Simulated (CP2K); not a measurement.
# CH5BOSi (SMILES O=CB[SiH3]) at MNDO

What is the vertical singlet–triplet gap of CH5BOSi at MNDO? The job is set up through an ASE script.

The results are computed with CP2K 2026.2.

6 further runs of the same task are left out: 1 that didn't finish, 5 set aside as unsound or not needed.

**1. The structure to begin with**

CH5BOSi has 9 atoms, charge 0, and is taken as a singlet. SMILES: `O=CB[SiH3]`. Geometry: relaxed at PBE0-D4/def2-TZVP. This is one conformer, not always the lowest.

Bond lengths: O1–C2 1.223 Å, C2–B3 1.533 Å, B3–Si4 2.010 Å, C2–H5 1.103 Å, B3–H6 1.195 Å, Si4–H7 1.493 Å, Si4–H8 1.487 Å, Si4–H9 1.487 Å. Some angles: O1–C2–B3 97.6°, C2–B3–Si4 121.3°, O1–C2–H5 122.1°, B3–C2–H5 140.3°, C2–B3–H6 116.4°, Si4–B3–H6 121.8°, B3–Si4–H7 107.1°, B3–Si4–H8 112.8°, B3–Si4–H9 111.7°, H7–Si4–H8 108.2°.

**2. Energy and forces at MNDO**

Input file molecule.xyz:

```xyz
9

O      1.060000     1.660600    -0.887400
C      0.382900     0.824100    -1.467700
B     -0.549900     0.473800    -0.302100
Si    -0.033900    -0.897000     1.073900
H      0.558700     0.558900    -2.523900
H     -1.528900     1.149300    -0.182900
H     -1.009100    -2.021200     0.959700
H      1.333000    -1.442600     0.858300
H     -0.124400    -0.352200     2.455000
```

Input file job.py:

```python
import numpy as np
from ase.io import read
from ase.calculators.cp2k import CP2K

atoms = read("molecule.xyz")
atoms.set_cell([18.9, 19.7, 21.0])
atoms.center()
inp = """
&FORCE_EVAL
 METHOD QS
 &DFT
  &QS
   METHOD MNDO
   EPS_DEFAULT 1.0E-10
   &SE
    &COULOMB
     CUTOFF [angstrom] 50
     RC_RANGE [angstrom] 0
    &END COULOMB
    &EXCHANGE
     CUTOFF [angstrom] 50
     RC_RANGE [angstrom] 0
    &END EXCHANGE
   &END SE
  &END QS
  &POISSON
   PERIODIC NONE
   POISSON_SOLVER ANALYTIC
  &END POISSON
  &SCF
   SCF_GUESS ATOMIC
   EPS_SCF 1.0E-07
   MAX_SCF 80
   ADDED_MOS 8
   &DIAGONALIZATION
    ALGORITHM STANDARD
   &END DIAGONALIZATION
   &MIXING
    METHOD DIRECT_P_MIXING
    ALPHA 0.4
   &END MIXING
  &END SCF
  &PRINT
   &MOMENTS
    PERIODIC F
    REFERENCE COM
    MAX_MOMENT 1
   &END MOMENTS
   &MO ON
    ENERGIES T
    OCCUPATION_NUMBERS T
    NDIGITS 6
    &EACH
     QS_SCF 0
    &END EACH
    ADD_LAST NUMERIC
   &END MO
   &HIRSHFELD OFF
   &END HIRSHFELD
  &END PRINT
 &END DFT
 &SUBSYS
 &END SUBSYS
&END FORCE_EVAL
"""
cp2k = CP2K(command="cp2k.psmp -s", label="qs", inp=inp, basis_set=None, basis_set_file=None, potential_file=None, pseudo_potential=None, xc=None, cutoff=None, max_scf=None, charge=None, uks=False,
            force_eval_method=None, print_level="LOW", poisson_solver=None, stress_tensor=False)
atoms.calc = cp2k
print("E / eV:", round(atoms.get_potential_energy(), 6))
forces = atoms.get_forces()
print(np.array2string(forces, precision=5, suppress_small=True))
print("largest force / (eV/A): %.4f" % np.linalg.norm(forces, axis=1).max())
```

Started as:

```console
$ OMP_NUM_THREADS=1 python job.py
```

The log of the run:

```text
E / eV: -676.754945
[[ 2.22582  2.0401   0.42758]
 [-1.45988 -0.65052 -0.24773]
 [-0.76326 -1.66664  0.8925 ]
 [-0.19646 -0.65856  0.70462]
 [-0.255   -0.25748  0.07862]
 [ 0.79922 -0.45776 -0.27583]
 [ 1.28135  1.50303  0.06975]
 [-1.77367  0.77496  0.20309]
 [ 0.14187 -0.62714 -1.8526 ]]
largest force / (eV/A): 3.0494
```

qs.out:

```text
CP2K| version string:                                       CP2K version 2026.2
 CP2K| Input file name                                                    qs.inp

 GLOBAL| Basis set file name                                           BASIS_SET
 GLOBAL| Potential file name                                           POTENTIAL
 GLOBAL| Coordinate file name                                      __STD_INPUT__
 GLOBAL| Method name                                                        CP2K
 GLOBAL| Project name                                                         qs
 GLOBAL| Run type                                                   ENERGY_FORCE
 GLOBAL| FFT library                                                       FFTW3
 GLOBAL| Diagonalization library                                       ScaLAPACK
 GLOBAL| Global print level                                                  LOW
 GLOBAL| Total number of message passing processes                             1
 GLOBAL| Number of threads for this process                                    1
 GLOBAL| CPU model name                                                  UNKNOWN

 GENERATE|  Preliminary Number of Bonds generated:                             0
 GENERATE|  Achieved consistency in connectivity generation.

 *** WARNING in qs_kind_types.F:2264 :: Information provided in the input ***
[... 5 lines left out ...]
 *** WARNING in qs_kind_types.F:2264 :: Information provided in the input ***
[... 5 lines left out ...]
 *** WARNING in qs_kind_types.F:2264 :: Information provided in the input ***
[... 82 lines left out ...]
  *** SCF run converged in    24 steps ***
[... 9 lines left out ...]
  Heat of formation [kcal/mol]:                                 4.05076746571810
[... 14 lines left out ...]
 SE_DIPOLE| Moment [a.u.]           0.31438055       0.62728944       0.30884663
[... 1 line left out ...]
 SE_DIPOLE| Derivative [a.u.]       0.00000000       0.00000000       0.00000000
[... 27 lines left out ...]
 -------------------------------------------------------------------------------
```

Run time: 0.68 s. Hardware: 1 thread of Arm Neoverse V2, shared host.

**3. The triplet, same level**

molecule.xyz is that of step 2.

Input file run.py:

```python
import numpy as np
from ase.io import read
from ase.calculators.cp2k import CP2K

atoms = read("molecule.xyz")
atoms.set_cell([18.9, 19.7, 21.0])
atoms.center()
template = """
&FORCE_EVAL
  METHOD Quickstep
  &DFT
    CHARGE 0
    MULTIPLICITY 3
    LSD T
    # Quickstep
    &QS
      METHOD MNDO
      EPS_DEFAULT 1.0E-10
      &SE
        &COULOMB
          CUTOFF [angstrom] 50
          RC_RANGE [angstrom] 0
        &END COULOMB
        &EXCHANGE
          CUTOFF [angstrom] 50
          RC_RANGE [angstrom] 0
        &END EXCHANGE
      &END SE
    &END QS
    # cluster boundary conditions
    &POISSON
      PERIODIC NONE
      POISSON_SOLVER ANALYTIC
    &END POISSON
    &SCF
      SCF_GUESS ATOMIC
      EPS_SCF 1.0E-07
      MAX_SCF 40
      &OT ON
        MINIMIZER DIIS
        PRECONDITIONER FULL_ALL
      &END OT
      &OUTER_SCF
        EPS_SCF 1.0E-07
        MAX_SCF 8
      &END OUTER_SCF
    &END SCF
    &PRINT
      &MOMENTS
        PERIODIC F
        REFERENCE COM
        MAX_MOMENT 1
      &END MOMENTS
      &MO_CUBES
        NLUMO 3
        NHOMO -1
        WRITE_CUBE F
      &END MO_CUBES
      &HIRSHFELD OFF
      &END HIRSHFELD
    &END PRINT
  &END DFT
  &SUBSYS
  &END SUBSYS
&END FORCE_EVAL
"""
calc = CP2K(command="cp2k.psmp -s", label="calc", inp=template, basis_set=None, basis_set_file=None, potential_file=None, pseudo_potential=None, xc=None, cutoff=None, max_scf=None, charge=None, uks=False,
            force_eval_method=None, print_level="LOW", poisson_solver=None, stress_tensor=False)
atoms.calc = calc
e = atoms.get_potential_energy()
f = atoms.get_forces()
print(f"energy = {e:.6f} eV")
print("forces (eV/angstrom):")
for s, v in zip(atoms.get_chemical_symbols(), f):
    print(f"{s:2s} {v[0]:10.5f} {v[1]:10.5f} {v[2]:10.5f}")
```

Started as:

```console
$ OMP_NUM_THREADS=1 python run.py
```

The log of the run:

```text
energy = -674.689209 eV
forces (eV/angstrom):
O     4.97869    5.46998    2.47900
C    -3.26620   -3.88083   -3.13639
B    -1.36440   -1.62623    1.54503
Si   -0.11013   -0.94935    0.54357
H    -0.52929   -0.23796    0.48690
H     0.66254   -0.48509   -0.39206
H     1.27774    1.50693    0.09262
H    -1.77700    0.77415    0.24811
H     0.12805   -0.57161   -1.86679
```

calc.out:

```text
CP2K| version string:                                       CP2K version 2026.2
 CP2K| Input file name                                                  calc.inp

 GLOBAL| Basis set file name                                           BASIS_SET
 GLOBAL| Potential file name                                           POTENTIAL
 GLOBAL| Coordinate file name                                      __STD_INPUT__
 GLOBAL| Method name                                                        CP2K
 GLOBAL| Project name                                                       calc
 GLOBAL| Run type                                                   ENERGY_FORCE
 GLOBAL| FFT library                                                       FFTW3
 GLOBAL| Diagonalization library                                       ScaLAPACK
 GLOBAL| Global print level                                                  LOW
 GLOBAL| Total number of message passing processes                             1
 GLOBAL| Number of threads for this process                                    1
 GLOBAL| CPU model name                                                  UNKNOWN

 GENERATE|  Preliminary Number of Bonds generated:                             0
 GENERATE|  Achieved consistency in connectivity generation.

[... 3 lines left out ...]
 *** WARNING in qs_kind_types.F:2264 :: Information provided in the input ***
[... 5 lines left out ...]
 *** WARNING in qs_kind_types.F:2264 :: Information provided in the input ***
[... 79 lines left out ...]
  Step     Update method      Time    Convergence         Total energy    Change
[... 17 lines left out ...]
  Heat of formation [kcal/mol]:                                51.82803963194480
[... 14 lines left out ...]
  Step     Update method      Time    Convergence         Total energy    Change
[... 14 lines left out ...]
  Total energy [eV]:                                         -674.68920858838908
[... 4 lines left out ...]
  outer SCF iter =    2 RMS gradient =   0.50E-07 energy =        -24.7943732720
[... 2 lines left out ...]
 SE_DIPOLE| Dipole type                                             non-periodic
[... 1 line left out ...]
 SE_DIPOLE| Moment [Debye]          0.36504667       1.16323901       0.28559492
[... 2 lines left out ...]
 *** WARNING in qs_scf_post_se.F:140 :: Printing of MO cube files not ***
[... 28 lines left out ...]
 -------------------------------------------------------------------------------
```

It took 1.3 s on 1 thread of Arm Neoverse V2, shared host.

**4. What came out**

Level: MNDO.

```
                                        quantity          value
                           singlet: total energy   -24.87029 Eh
                          singlet: dipole moment         1.95 D
                            singlet: HOMO energy      -10.29 eV
                            singlet: LUMO energy        0.22 eV
                          singlet: HOMO–LUMO gap       10.51 eV
                      singlet: heat of formation   4.1 kcal/mol
                           triplet: total energy   -24.79437 Eh
                          triplet: dipole moment         1.25 D
                      triplet: heat of formation  51.7 kcal/mol
vertical energy of the triplet above the singlet       2.066 eV
```

**Reading.** At this shape the triplet lies 2.07 eV (199 kJ/mol) above the singlet.
